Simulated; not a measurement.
**TmSb2Cl2: one candidate of a structure search**

The task: take a trial cell of TmSb2Cl2 to zero force and stress.

Computed with an electronic-structure code (DFT PBE, scalar-relativistic, plane waves, PAW; 4f electrons in the core of a trivalent norm-conserving potential, unless a step's input says otherwise).

### 1 The starting structure

Symmetry: P4/mmm, No. 123, tetragonal system. Conventional cell: a = 4.854 Å, b = 4.854 Å, c = 6.584 Å, α = 90.00°, β = 90.00°, γ = 90.00°. Tm (site symmetry 4/mmm) has 8 Cl at 3.78 Å and 8 Sb at 4.09 Å in its first shell of neighbours. Sb (site symmetry mmm) has 4 Cl at 2.97 Å in its first shell of neighbours. Cl (site symmetry 4mm) is surrounded by 4 Sb at 2.97 Å and 4 Tm at 3.78 Å.

Structure file:

```
CELL_PARAMETERS angstrom
4.85365 0.00000 0.00000
0.00000 4.85365 0.00000
0.00000 0.00000 6.58384
ATOMIC_POSITIONS crystal
Tm 0.00000 0.00000 0.00000
Sb 0.00000 0.50000 0.50000
Sb 0.50000 0.00000 0.50000
Cl 0.50000 0.50000 0.24000
Cl 0.50000 0.50000 0.76000
```

Recipe of the guess: species swapped into a database cell of CeMg2Si2 (P4/mmm, No. 123), with Tm on the Ce sites, Sb on the Mg sites and Cl on the Si sites. The dimensions are guesses.

### 2 The guess as it stands, on a coarse mesh

input.yaml reads:

```yaml
crystal:
  lattice:
    - [4.85365312, 0.0, 0.0]
    - [0.0, 4.85365312, 0.0]
    - [0.0, 0.0, 6.58383755]
  atoms:
    - { symbol: Tm, position: [0.0, 0.0, 0.0] }
    - { symbol: Sb, position: [0.0, 0.5, 0.5] }
    - { symbol: Sb, position: [0.5, 0.0, 0.5] }
    - { symbol: Cl, position: [0.5, 0.5, 0.23999999] }
    - { symbol: Cl, position: [0.5, 0.5, 0.76000001] }
basis:
  ecutwfc: 690
kpoints:
  mp_grid: { grid: [4, 4, 4] }
hamiltonian:
  xc: pbe
  pseudopotentials:
    kind: paw
    paw: { Tm: "pseudopotentials/pbe/nc/lanthanide_3plus/Tm.nc.paw" }
scf:
  occupations: { method: gaussian, width: 0.1 }
  lower_state_search: "off"
output:
  forces: true
  stress: true
  eigenvalues: true
```

Run with:

```console
> dft run input.yaml --threads 1 --pin off --max-ram 2560MiB --backend cpu --events-out ev --progress --plain --runs-dir out
```

Standard output, shortened:

```text
Warning: RAYON_NUM_THREADS=1 ignored (pool sized by the plan → 1); use --threads N
Tm: read from a norm-conserving record beside PAW files; such a site has no one-centre terms, and under a hybrid no exact exchange with its core (scaled_semilocal), whatever hamiltonian.pseudopotentials.frozen_core_exchange says
[...]
Pseudopotentials: kind: paw
Pseudopotential: Tm, nc, valence charge 11, recommended cutoff 680.284656 eV (normal), <dir>
Pseudopotential: Sb, paw, valence charge 15, recommended cutoff 420 eV (normal), Sb.paw
Pseudopotential: Cl, paw, valence charge 7, recommended cutoff 420 eV (normal), Cl.paw
Functional definition: PBE
[...]
Crystal: 5 atoms, lattice volume = 155.102 Å³
[...]
SCF converged after 9 iterations
Free energy (F): -16374.777685 eV
[...]
E sigma→0 (E₀):  -16374.765188 eV
Entropy (-TS):   -0.024995 eV (-4.999 meV/atom)
Fermi energy:    7.398085 eV
[...]
--- Forces (eV/Å), atoms counted from 1 ---
  atom   1  Tm    -0.00000000     0.00000000     0.00000000
  atom   2  Sb     0.00000000     0.00000000     0.00000000
  atom   3  Sb     0.00000000    -0.00000000    -0.00000000
  atom   4  Cl     0.00000000     0.00000000    -0.55721061
  atom   5  Cl    -0.00000000     0.00000000     0.55721061
[...]
--- Stress (GPa, compression-positive) ---
       -0.886176      -0.000000       0.000000
       -0.000000      -0.886176       0.000000
        0.000000       0.000000      -4.438575
  P = ⅓ Tr σ = -2.0703 GPa (-20.703 kbar)
--- Band table (eV; the first three rows and the last of 18) ---
[...]
```

Wall time 10 s (1 thread of Arm Neoverse V2, shared host); peak memory 0.5 GiB.

From the probe: pressure -2.1 GPa, largest force 0.56 eV/Å, gap on this mesh none (metal). A guess like this is first relaxed loosely on the coarse mesh.

[end of part 1 of 4]
